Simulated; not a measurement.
# SmO5: a trial structure relaxed, part 3 of 3

Where does this trial cell of SmO5 go when cell and atoms are let free?

DFT PBE, scalar-relativistic, plane waves, PAW; 4f electrons in the core of a trivalent norm-conserving potential. The steps go on from the part before.

## 4. Relaxation on the finer mesh

The end of the coarse run is made exact in the group found at a tolerance of 0.06 Å and reduced to its primitive cell.

The input, input.yaml:

```yaml
crystal:
  lattice:
    - [5.6286823623, 0.0, 0.0]
    - [0.0, 5.6286823623, 0.0]
    - [0.0, 0.0, 5.8981655167]
  atoms:
    - { symbol: Sm, position: [0.5, 0.5, 0.5] }
    - { symbol: O, position: [0.884770066, 0.5, 0.5] }
    - { symbol: O, position: [0.115229934, 0.5, 0.5] }
    - { symbol: O, position: [0.5, 0.884770066, 0.5] }
    - { symbol: O, position: [0.5, 0.115229934, 0.5] }
    - { symbol: O, position: [0.0, 0.0, 0.0] }
basis:
  ecutwfc: 690
kpoints:
  mp_grid: { grid: [8, 8, 6] }
hamiltonian:
  xc: pbe
  pseudopotentials:
    kind: paw
    paw: { Sm: "pseudopotentials/pbe/nc/lanthanide_3plus/Sm.nc.paw" }
scf:
  occupations: { method: gaussian, width: 0.1 }
output:
  forces: true
  stress: true
  eigenvalues: true
  write_density: true
  write_potential: true
  elf: true
  volumetric_format: npy
relax:
  adjacent_minimum: "off"
  f_tol: 0.01
  max_steps: 80
  cell: { stress_tol: 0.05 }
```

The run is started by

```sh
dft run input.yaml --threads 1 --pin off --max-ram 2560MiB --backend cpu --events-out ev --progress --plain --runs-dir out
```

Output:

```text
Warning: RAYON_NUM_THREADS=1 ignored (pool sized by the plan → 1); use --threads N
Sm: read from a norm-conserving record beside PAW files; such a site has no one-centre terms, and under a hybrid no exact exchange with its core (scaled_semilocal), whatever hamiltonian.pseudopotentials.frozen_core_exchange says
Engine: dft, aarch64-unknown-linux-gnu
Pseudopotentials: kind: paw
Pseudopotential: Sm, nc, valence charge 11, recommended cutoff 680.284656 eV (normal), <dir>
Pseudopotential: O, paw, valence charge 6, recommended cutoff 420 eV (normal), O.paw
Functional definition: PBE
  parameter kappa = 0.804
  parameter beta = 0.06672455060314922
  exchange = pbe_x(kappa = kappa, mu = beta*pi^2/3)
  correlation = pbe_c(beta = beta)
Crystal: 6 atoms, lattice volume = 186.866 Å³
Basis set: ecut = 690 eV, 7689 PW (Γ), exchange–correlation on 100×100×108 points (8 copies of the dense FFT grid, shifted against one another)
Bands: 27, of which v1, the nominal top of the filled ones, is band 21 counted from 1 (20 counted from 0)
Symmetry: 16 space group operations
Space group: P4/mmm (ITA 123), of the structure as read, at distance tolerance 5.7e-5 Å
k-points: 60 of 384
Non-local potential: Sm, projectors of the file, l = 0: 2, l = 1: 2, l = 2: 2, l = 3: 1
Non-local potential: O, projectors of the file, l = 0: 2, l = 1: 2, l = 2: 1
PAW form: soft (Blöchl's): semilocal exchange-correlation on the pseudo side does not see the compensation charge
PAW one-centre angular grid: O, 110 points (default); XC on 64 Gauss nodes
Initial density: superposition of atomic densities (chi_scale 0.1, normalization cell), built separately for each of the 2 bonded fragments (scf.initial_density.interfragment_charge_transfer: auto; true builds it for the cell as a whole; a typed value also counts as a typed key of the start: scf.initial_density.chi_scale says what that changes, if anything)
Initial wavefunctions: pseudopotential atomic-orbital guess
Functional: x = pbe(κ = 0.804, μ = 0.2195149727645171), c = pbe(β = 0.06672455060314922)
SCF iter   1: F=—  HF=-3923.970083 eV  |F-HF|=—  |Δ(HF+E_count)|=         —  Δρ=1.30e-1  dr2=5.19e1  ethr=3.10e-3  ⟨swp⟩=6.1  Hψ=7523  notcnv=0
preconditioner: auto → LDOS  [metal: Δε(μ)=0.013 eV  Ē_g=8.690 eV  σ=0.100 eV  W_gap=0.07  n_scr=26 (ndim 8)  ℏωp=14.6 eV  f_vac=0.368  D(μ)=4.13/eV (n_scr^D=26)  β→1.0]
SCF iter   2: F=—  HF=-4054.246800 eV  |F-HF|=—  |Δ(HF+E_count)|=    1.30e2  Δρ=4.04e-1  dr2=5.91e2  ethr=3.10e-3  ⟨swp⟩=7.3  Hψ=6453  notcnv=0  defer=84  recentre
SCF iter   3: F=—  HF=-3918.592630 eV  |F-HF|=—  |Δ(HF+E_count)|=    1.36e2  Δρ=1.07e-1  dr2=2.81e1  ethr=3.10e-3  ⟨swp⟩=4.2  Hψ=4956  notcnv=0  defer=52
SCF iter   4: F=—  HF=-3917.359467 eV  |F-HF|=—  |Δ(HF+E_count)|=    1.23e0  Δρ=8.39e-2  dr2=2.60e1  ethr=3.10e-3  ⟨swp⟩=3.7  Hψ=4682  notcnv=0  defer=60
SCF iter   5: F=—  HF=-3917.328047 eV  |F-HF|=—  |Δ(HF+E_count)|=   3.14e-2  Δρ=8.81e-2  dr2=2.43e1  ethr=3.10e-3  ⟨swp⟩=2.8  Hψ=3307  notcnv=0  defer=66
SCF iter   6: F=—  HF=-3916.390998 eV  |F-HF|=—  |Δ(HF+E_count)|=   9.37e-1  Δρ=7.78e-2  dr2=1.98e1  ethr=3.10e-3  ⟨swp⟩=1.7  Hψ=2276  notcnv=0  defer=60
SCF iter   7: F=—  HF=-3916.954790 eV  |F-HF|=—  |Δ(HF+E_count)|=   5.64e-1  Δρ=8.23e-2  dr2=2.45e1  ethr=3.10e-3  ⟨swp⟩=2.9  Hψ=2883  notcnv=0  defer=60
SCF iter   8: F=—  HF=-3915.993152 eV  |F-HF|=—  |Δ(HF+E_count)|=   9.62e-1  Δρ=2.95e-2  dr2=2.86e0  ethr=3.10e-3  ⟨swp⟩=1.4  Hψ=2148  notcnv=0  defer=63
SCF iter   9: F=—  HF=-3916.240409 eV  |F-HF|=—  |Δ(HF+E_count)|=   2.47e-1  Δρ=6.78e-2  dr2=1.52e1  ethr=3.10e-3  ⟨swp⟩=2.0  Hψ=1987  notcnv=0  defer=64  recentre
SCF iter  10: F=—  HF=-3915.972542 eV  |F-HF|=—  |Δ(HF+E_count)|=   2.68e-1  Δρ=2.30e-2  dr2=1.52e0  ethr=3.10e-3  ⟨swp⟩=1.5  Hψ=1999  notcnv=0  defer=61
SCF iter  11: F=—  HF=-3915.995289 eV  |F-HF|=—  |Δ(HF+E_count)|=   2.27e-2  Δρ=3.46e-2  dr2=4.31e0  ethr=3.10e-3  ⟨swp⟩=1.3  Hψ=1729  notcnv=0  defer=61  recentre
SCF iter  12: F=—  HF=-3915.972543 eV  |F-HF|=—  |Δ(HF+E_count)|=   2.27e-2  Δρ=2.19e-2  dr2=1.73e0  ethr=3.10e-3  ⟨swp⟩=1.6  Hψ=1637  notcnv=0  defer=61
SCF iter  13: F=—  HF=-3915.951187 eV  |F-HF|=—  |Δ(HF+E_count)|=   2.14e-2  Δρ=2.80e-3  dr2=6.22e-3  ethr=3.10e-3  ⟨swp⟩=1.7  Hψ=2221  notcnv=0  defer=59
SCF iter  14: F=—  HF=-3915.948872 eV  |F-HF|=—  |Δ(HF+E_count)|=   2.32e-3  Δρ=2.41e-3  dr2=1.43e-2  ethr=1.52e-5  ⟨swp⟩=2.0  Hψ=1852  notcnv=0  defer=59
SCF iter  15: F=—  HF=-3915.948765 eV  |F-HF|=—  |Δ(HF+E_count)|=   1.07e-4  Δρ=2.33e-3  dr2=1.62e-2  ethr=1.52e-5  ⟨swp⟩=1.2  Hψ=1570  notcnv=0  defer=59
SCF iter  16: F=—  HF=-3915.948547 eV  |F-HF|=—  |Δ(HF+E_count)|=   2.17e-4  Δρ=3.18e-4  dr2=2.84e-4  ethr=1.52e-5  ⟨swp⟩=1.2  Hψ=1575  notcnv=0  defer=59
SCF iter  17: F=—  HF=-3915.948536 eV  |F-HF|=—  |Δ(HF+E_count)|=   1.16e-5  Δρ=4.41e-5  dr2=3.70e-6  ethr=6.92e-7  ⟨swp⟩=1.9  Hψ=1784  notcnv=0  defer=59
SCF iter  18: F=—  HF=-3915.948565 eV  |F-HF|=—  |Δ(HF+E_count)|=   2.92e-5  Δρ=1.82e-5  dr2=9.81e-7  ethr=9.02e-9  ⟨swp⟩=2.9  Hψ=2815  notcnv=0  defer=59
SCF iter  19: F=—  HF=-3915.948565 eV  |F-HF|=—  |Δ(HF+E_count)|=   1.40e-8  Δρ=1.66e-5  dr2=3.39e-7  ethr=2.39e-9  ⟨swp⟩=2.2  Hψ=2199  notcnv=0  defer=59
SCF iter  20: F=-3915.948565 eV  HF=-3915.948565 eV  |F-HF|=6.77e-8  |Δ(HF+E_count)|=   5.90e-9  Δρ=6.05e-6  dr2=7.61e-8  ethr=2.44e-10  ⟨swp⟩=15.8  Hψ=13435  notcnv=0
SCF 1 converged in 20 iterations: F = -3915.948565 eV  dr2 = 7.61e-8
relax step   1: F+E_penalty+E_count = -3915.94856493 eV  Δ(F+E_penalty+E_count) = +0.000e0 eV  max|allowed force component| = 1.339e-3 eV/Å  Δτ_max = 0.0000 Å  P = +0.074 GPa  Ω = 186.866 Å³  (20 SCF iters, dr2 threshold 1.00e-7 eV, accepted)
[... 13 lines left out ...]
relax step   2: F+E_penalty+E_count = -3915.94901554 eV  Δ(F+E_penalty+E_count) = -4.506e-4 eV  max|allowed force component| = 6.333e-3 eV/Å  Δτ_max = 0.0001 Å  P = +0.051 GPa  Ω = 187.551 Å³  energy of the carried Pulay correction = -1.901e-5 eV  (6 SCF iters, dr2 threshold 3.88e-8 eV, accepted)
[... 14 lines left out ...]
relax step   3: F+E_penalty+E_count = -3915.95179020 eV  Δ(F+E_penalty+E_count) = -2.775e-3 eV  max|allowed force component| = 6.412e-2 eV/Å  Δτ_max = 0.0008 Å  P = -0.058 GPa  Ω = 196.056 Å³  energy of the carried Pulay correction = -2.409e-4 eV  (9 SCF iters, dr2 threshold 3.40e-8 eV, accepted)
[... 12 lines left out ...]
relax step   4: F+E_penalty+E_count = -3915.95170450 eV  Δ(F+E_penalty+E_count) = +8.570e-5 eV  max|allowed force component| = 8.372e-2 eV/Å  Δτ_max = 0.0012 Å  P = +0.082 GPa  Ω = 196.650 Å³  energy of the carried Pulay correction = -2.527e-4 eV  (7 SCF iters, dr2 threshold 2.57e-7 eV, rejected (line search))
[... 13 lines left out ...]
relax step   5: F+E_penalty+E_count = -3915.95190744 eV  Δ(F+E_penalty+E_count) = -1.172e-4 eV  max|allowed force component| = 9.673e-5 eV/Å  Δτ_max = 0.0005 Å  P = -0.000 GPa  Ω = 196.380 Å³  energy of the carried Pulay correction = -2.478e-4 eV  (9 SCF iters, accepted)
[... 15 lines left out ...]
relax step   6: F+E_penalty+E_count = -3915.95236801 eV  Δ(F+E_penalty+E_count) = -4.606e-4 eV  max|allowed force component| = 6.379e-4 eV/Å  Δτ_max = 0.0000 Å  P = +0.004 GPa  Ω = 196.380 Å³  stress off target by 1.16e-2 GPa  SCF on the basis re-selected at this cell (its energy is not comparable with the rows above)  (10 SCF iters)
basis re-selected at this cell: Δ(F+E_penalty+E_count) = -4.606e-4 eV, ΔP = +0.004 GPa vs the last step (what re-selecting the basis moved, of the pressure what is left beyond the Pulay correction that the steps carried, after the strain that the cell walked since its last selection, with what the two solves' SCF thresholds leave and, on support functions, any second-order correction that the steps lacked; it is no measure of the basis error at this ecutwfc). This SCF's stress stands 1.16e-2 GPa from its target on what of the cell is left free (relax.cell.stress_tol is 5.00e-2 GPa) and its largest allowed force component is 6.38e-4 eV/Å (relax.f_tol is 1.00e-2 eV/Å): within both
WARN: The input density's exchange-correlation potential varies sharply where the density is thin. Do not read a vacuum level from v_tot or v_xc, or from such a field of the output density. On a cell that repeats whose density bears no net charge and no dipole along the vacuum's axis use v_es (v_loc + v_h of the components); under efield.dipole_correction with no amplitude use v_es + v_field, which holds any external_charges[].barrier, or the levels of the report's work_function block, which leave it out; under a non-zero efield.amplitude the vacuum is tilted and has no level; on a cell that repeats and bears such a dipole with no correction it is tilted too, and efield.dipole_correction with no amplitude gives each side of its ramp a level where efield: is served; in a cell that repeats whose density bears a net charge (total_charge, or a fill off its count) it is curved and has none; of a slab under crystal.periodic whose density bears no net charge use v_es, which has a level on each side, short of where the two are joined; of another it falls or rises all the way out and has none; of a slab beside external_charges read slab_vacuum_level instead, which it has where they leave it neutral. The grid or the basis barely resolves most such structure, and the values can differ between equally converged runs; as a rule a tighter scf.convergence.dr2_threshold does not remove it. Where the density itself ripples (under the LDA too) a higher basis.ecutwfc lessens it. The files hold the spikes' plane waves up to the density's cutoff. Files: v_tot and the like, and their columns of v_z.tsv (output.write_potential); v_xc and the like, and their columns of v_comp_z.tsv (output.write_potential_components); where files of the output density stand in their place, no point of their own thin density is over the threshold below, and this is of outcome.potential() and, of a run that writes arrays (npy), the arrays of these names. Measured: with its Gaussian average of σ = 0.25 Å subtracted twice, the exchange-correlation potential is over 0.1 eV at 4566 of the grid points where the equally averaged density (valence and model cores) is under 1e-3 e/Å³, and 3.05 eV at the most among them, at an averaged density of 3.0e-4 e/Å³. See output.write_potential in the manual, Limitations
SCF converged after 10 iterations
Free energy (F): -3915.952368 eV
Harris-Foulkes:  -3915.952368 eV  (|F-HF|=7.05e-11)
Internal energy: -3915.784957 eV  (E = F + TS)
E sigma→0 (E₀):  -3915.868663 eV
Entropy (-TS):   -0.167411 eV (-27.902 meV/atom)
Fermi energy:    -1.147734 eV
--- Per-component energies (eV) ---
  E_band       = -507.828766
  E_kinetic    = 1116.284897
  E_local      = -4565.898317  (includes V_loc(G=0)·N_el)
  E_nonlocal   = 277.960772
  E_hartree    = 1741.171226
  E_xc         = -630.767125
  E_vxc        = -643.997161  (∫ρ·V_xc dr)
  E_paw        = -787.146084  (= ΣΔE_a)
  E_vpaw       = -174.522675  (= ΣTr[D̂ρ^β])
  E_aug_tail   = 0.001334  (compensation charges beyond the density's cutoff)
  E_ewald      = -1067.391661
  E_smearing   = -0.167411  (= −TS)
  E_closure    = 0.000000  (closes the sum)
  Σ components = -3915.952368   (vs F -3915.952368, Δ=0.00e0)
--- Forces (eV/Å), atoms counted from 1 ---
  atom   1  Sm    -0.00000000     0.00000000     0.00000000
  atom   2  O      0.00063791     0.00000000     0.00000000
  atom   3  O     -0.00063791     0.00000000     0.00000000
  atom   4  O      0.00000000     0.00063791     0.00000000
  atom   5  O      0.00000000    -0.00063791     0.00000000
  atom   6  O      0.00000000     0.00000000     0.00000000
  max |Σ_I F_I| component: 8.33e-17 eV/Å
--- Stress (GPa, compression-positive) ---
        0.000359       0.000000       0.000000
        0.000000       0.000359       0.000000
        0.000000       0.000000       0.011569
  P = ⅓ Tr σ = 0.0041 GPa (0.041 kbar)
--- Band table (eV; the first three rows and the last of 60) ---
  k-point 0: bands = ["-41.7531", "-24.9746", "-24.9713", "-21.9014", "-21.9014", "-21.2713", "-15.9225", "-14.3486", "-14.3486", "-9.5288", "-9.2427", "-6.5549", "-6.5549", "-6.5003", "-6.4008", "-2.7911", "-1.9647", "-1.9647", "-1.1816", "-1.1816", "-1.1810", "-0.7294", "1.2150", "4.0549", "4.0549", "5.0250", "5.3296"]
[... 3 lines left out ...]
--- Relaxed structure (5 steps of the walk, 4 accepted, 1 SCFs on fresh bases) ---
  F+E_penalty+E_count = -3915.95236801 eV   max|allowed force component| = 6.379e-4 eV/Å   (the final SCF, on the basis selected at the relaxed cell)
  cell:  # Å, volume = 196.3796 Å³
    - [5.633321422186973, 3.555262615955407e-35, 0.0]
    - [0.0, 5.633321422186973, 0.0]
    - [0.0, 0.0, 6.188241819350918]
  atoms:
    - { symbol: Sm, position: [0.5, 0.5, 0.5] }
    - { symbol: O, position: [0.8847376882290333, 0.5, 0.5] }
    - { symbol: O, position: [0.11526231177096663, 0.5, 0.5] }
    - { symbol: O, position: [0.5, 0.8847376882290333, 0.5] }
    - { symbol: O, position: [0.5, 0.11526231177096663, 0.5] }
    - { symbol: O, position: [3.61164290780973e-21, -4.012936564221678e-22, 0.0] }
```

Wall time 5.7 min (1 thread of Arm Neoverse V1, shared host); peak memory 0.79 GiB.

Step by step:

| step | energy from step 1 (eV/cell) | largest force component (eV/Å) | pressure (GPa) | volume (Å³) |
| --- | --- | --- | --- | --- |
| 1 | 0.0000 | 0.0013 | 0.07 | 186.87 |
| 2 | -0.0005 | 0.0063 | 0.05 | 187.55 |
| 3 | -0.0032 | 0.0641 | -0.06 | 196.06 |
| 4 | -0.0031 | 0.0837 | 0.08 | 196.65 |
| 5 | -0.0033 | 0.0001 | 0.00 | 196.38 |
| 6 | -0.0038 | 0.0006 | 0.00 | 196.38 |

Step 1 is the start. Step 6 repeats the geometry before it on a plane-wave basis chosen anew for that cell, so its energy need not be comparable with the rows above. Step 4 was tried and not accepted.

|  | before | after | change |
| --- | --- | --- | --- |
| a (Å) | 5.629 | 5.633 | +0.1 % |
| b (Å) | 5.629 | 5.633 | +0.1 % |
| c (Å) | 5.898 | 6.188 | +4.9 % |
| volume (Å³/atom) | 31.14 | 32.73 | +5.1 % |
| shortest distance (Å) | 1.297 | 1.299 | +0.1 % |
| space group (0.01 Å) | P4/mmm | P4/mmm | same |

Forces and stress were held to the start's 16 operations: a distortion of lower symmetry was not tested.

Density in a lattice plane of the grid's cell (edges 5.63 and 5.63 Å, at 0.500 of the third edge), which holds Sm and O.

Ten even steps from '0' (0.00 e/Å³) to '9' (7.14 e/Å³):
```
000000000024542000000000
000000000148984100000000
000000000137873100000000
000000000013431000000000
000000000001110000000000
000000000000000000000000
000000000011111000000000
112321000123332100012321
236752101232123210125763
358973101231013210137985
236752101232123210125763
112321000123332100012321
000000000011111000000000
000000000000000000000000
000000000001110000000000
000000000013431000000000
000000000137873100000000
000000000148984100000000
000000000024542000000000
000000000012321000000000
```
Columns run along the first of these edges and rows up along the second, over one cell in 24 and 20 even steps from the bottom left corner. Atoms in the plane (fractional): Sm at (0.50, 0.50), O at (0.88, 0.50), O at (0.12, 0.50), O at (0.50, 0.88), O at (0.50, 0.12).

ELF in the same plane.

Values, 12 rows by 12 columns:
```
0.00 0.00 0.01 0.13 0.56 0.75 0.39 0.75 0.56 0.13 0.01 0.00
0.00 0.01 0.01 0.13 0.69 0.84 0.67 0.84 0.69 0.13 0.01 0.01
0.03 0.13 0.13 0.04 0.20 0.43 0.47 0.43 0.20 0.04 0.13 0.13
0.16 0.56 0.69 0.20 0.11 0.41 0.51 0.41 0.11 0.20 0.69 0.56
0.51 0.75 0.84 0.43 0.41 0.86 0.71 0.86 0.41 0.43 0.84 0.75
0.75 0.39 0.67 0.47 0.51 0.71 0.00 0.71 0.51 0.47 0.67 0.39
0.51 0.75 0.84 0.43 0.41 0.86 0.71 0.86 0.41 0.43 0.84 0.75
0.16 0.56 0.69 0.20 0.11 0.41 0.51 0.41 0.11 0.20 0.69 0.56
0.03 0.13 0.13 0.04 0.20 0.43 0.47 0.43 0.20 0.04 0.13 0.13
0.00 0.01 0.01 0.13 0.69 0.84 0.67 0.84 0.69 0.13 0.01 0.01
0.00 0.00 0.01 0.13 0.56 0.75 0.39 0.75 0.56 0.13 0.01 0.00
0.00 0.00 0.00 0.03 0.16 0.51 0.75 0.51 0.16 0.03 0.00 0.00
```
Columns run along the first of these edges and rows up along the second, over one cell in 12 and 12 even steps from the bottom left corner. Atoms in the plane (fractional): Sm at (0.50, 0.50), O at (0.88, 0.50), O at (0.12, 0.50), O at (0.50, 0.88), O at (0.50, 0.12).

Both are smooth fields of the valence electrons: close to the nuclei they are not physical.

Maxima of ELF outside the ion cores: 0.90 beside O, off the lines to its neighbours, 0.7 Å from O; 0.83 in the shell around O, 0.6 Å from O; 0.75 on the O–O line, 0.7 Å from O.

## 5. Variant: ecutwfc 22.0 Ry, dr2_threshold 1.0e-08

The input, input.yaml:

```yaml
crystal:
  lattice:
    - [5.6333214222, 0.0, 0.0]
    - [0.0, 5.6333214222, 0.0]
    - [0.0, 0.0, 6.1882418194]
  atoms:
    - { symbol: Sm, position: [0.5, 0.5, 0.5] }
    - { symbol: O, position: [0.8847376882, 0.5, 0.5] }
    - { symbol: O, position: [0.1152623118, 0.5, 0.5] }
    - { symbol: O, position: [0.5, 0.8847376882, 0.5] }
    - { symbol: O, position: [0.5, 0.1152623118, 0.5] }
    - { symbol: O, position: [0.0, 0.0, 0.0] }
basis:
  ecutwfc: "22.0 Ry"
kpoints:
  mp_grid: { grid: [8, 8, 6] }
hamiltonian:
  xc: pbe
  pseudopotentials:
    kind: paw
    paw: { Sm: "pseudopotentials/pbe/nc/lanthanide_3plus/Sm.nc.paw" }
scf:
  occupations: { method: gaussian, width: 0.1 }
  convergence: { dr2_threshold: 1.0e-08 }
output:
  forces: true
  eigenvalues: true
  stress: true
```

The run is started by

```sh
dft run input.yaml --threads 1 --pin off --max-ram 2560MiB --backend cpu --events-out ev --progress --plain --runs-dir out
```

Output, cut to the lines that bear on the results:

```text
Warning: basis.ecutwfc = 299.325248705868 eV is below the records' recommended 680.284656 eV, and the density's cutoff is lower with it unless basis.ecutrho_ratio is high enough to keep the records' density cutoff: compare with a run at a higher cutoff
Warning: output.stress: scf.convergence.dr2_threshold = 1e-8 eV is looser than the 6e-10 eV advised for a printed stress (1e-10 eV for each atom of the cell: 6). What an SCF threshold leaves in a stress goes as its square root, and in the free energy as the threshold itself, and one [...]
Warning: RAYON_NUM_THREADS=1 ignored (pool sized by the plan → 1); use --threads N
[...]
Free energy (F): -3910.906590 eV
[...]
E sigma→0 (E₀):  -3910.823533 eV
Entropy (-TS):   -0.166115 eV (-27.686 meV/atom)
Fermi energy:    -1.149740 eV
[...]
--- Forces (eV/Å), atoms counted from 1 ---
  atom   1  Sm    -0.00000000    -0.00000000     0.00000000
  atom   2  O     -0.38216149     0.00000000     0.00000000
  atom   3  O      0.38216149     0.00000000     0.00000000
  atom   4  O      0.00000000    -0.38216149     0.00000000
  atom   5  O      0.00000000     0.38216149     0.00000000
  atom   6  O      0.00000000     0.00000000     0.00000000
[...]
--- Stress (GPa, compression-positive) ---
        0.294869       0.000000       0.000000
        0.000000       0.294869       0.000000
        0.000000       0.000000      -0.002326
  P = ⅓ Tr σ = 0.1958 GPa (1.958 kbar)
--- Band table (eV; the first three rows and the last of 60) ---
[... band rows left out ...]
[...]
```

It took 29 s on 1 thread of Arm Neoverse V1, shared host; peak memory 0.38 GiB.

```csv
run,ending,energy change,pressure (GPa),gap (eV),force (eV/Å),cycles,time
step 4,converged,0,0.0,0.00,0.00,-,5.7 min
variant,converged,+841.0 meV/atom,0.2,0.00,0.38,25,29 s
```

Changing the cutoff and convergence setting moves the energy by +841.0 meV/atom, and the largest force goes from 0.00 to 0.38 eV/Å. The lower cutoff gives the higher energy: the smaller basis describes the state less well. The log warns that the cutoff is under what these potentials recommend, so the shift is basis error. The variant is not converged in its settings.

## 6. Outcome

The summary covers parts 1 to 3. Changes of volume or cell count from the first structure of part 1.

```
                                                              quantity                                                                      value
                                symmetry at the end (tolerance 0.05 Å)                                               space group P4/mmm (No. 123)
                                                     conventional cell  a = 5.633 Å, b = 5.633 Å, c = 6.188 Å, α = 90.00°, β = 90.00°, γ = 90.00°
                                                                volume                                                              32.73 Å³/atom
energy over the elements (uncorrected; H, N, O, F and Cl as molecules)                                                              -0.13 eV/atom
                                                       gap on the mesh                                                               none (metal)
```

In words: The space group P4/mmm (No. 123) is kept, and the volume per atom grows by 137.5 % from the first guess. A negative formation energy is needed for stability but isn't enough; other structures and compounds were not set against it here. No finished test with a distortion of lower symmetry is shown, so the end may be a saddle point. The runs treat Sm without spin-orbit coupling. Spin polarisation is off in the runs that give these values; a magnetic solution could lie lower. Layers here are held mostly by dispersion, which this level lacks, so their spacing and the stiffness across them are unreliable there. The lanthanide's 4f electrons sit in the core of its potential, so it is trivalent by construction and shows no f bands or moments.

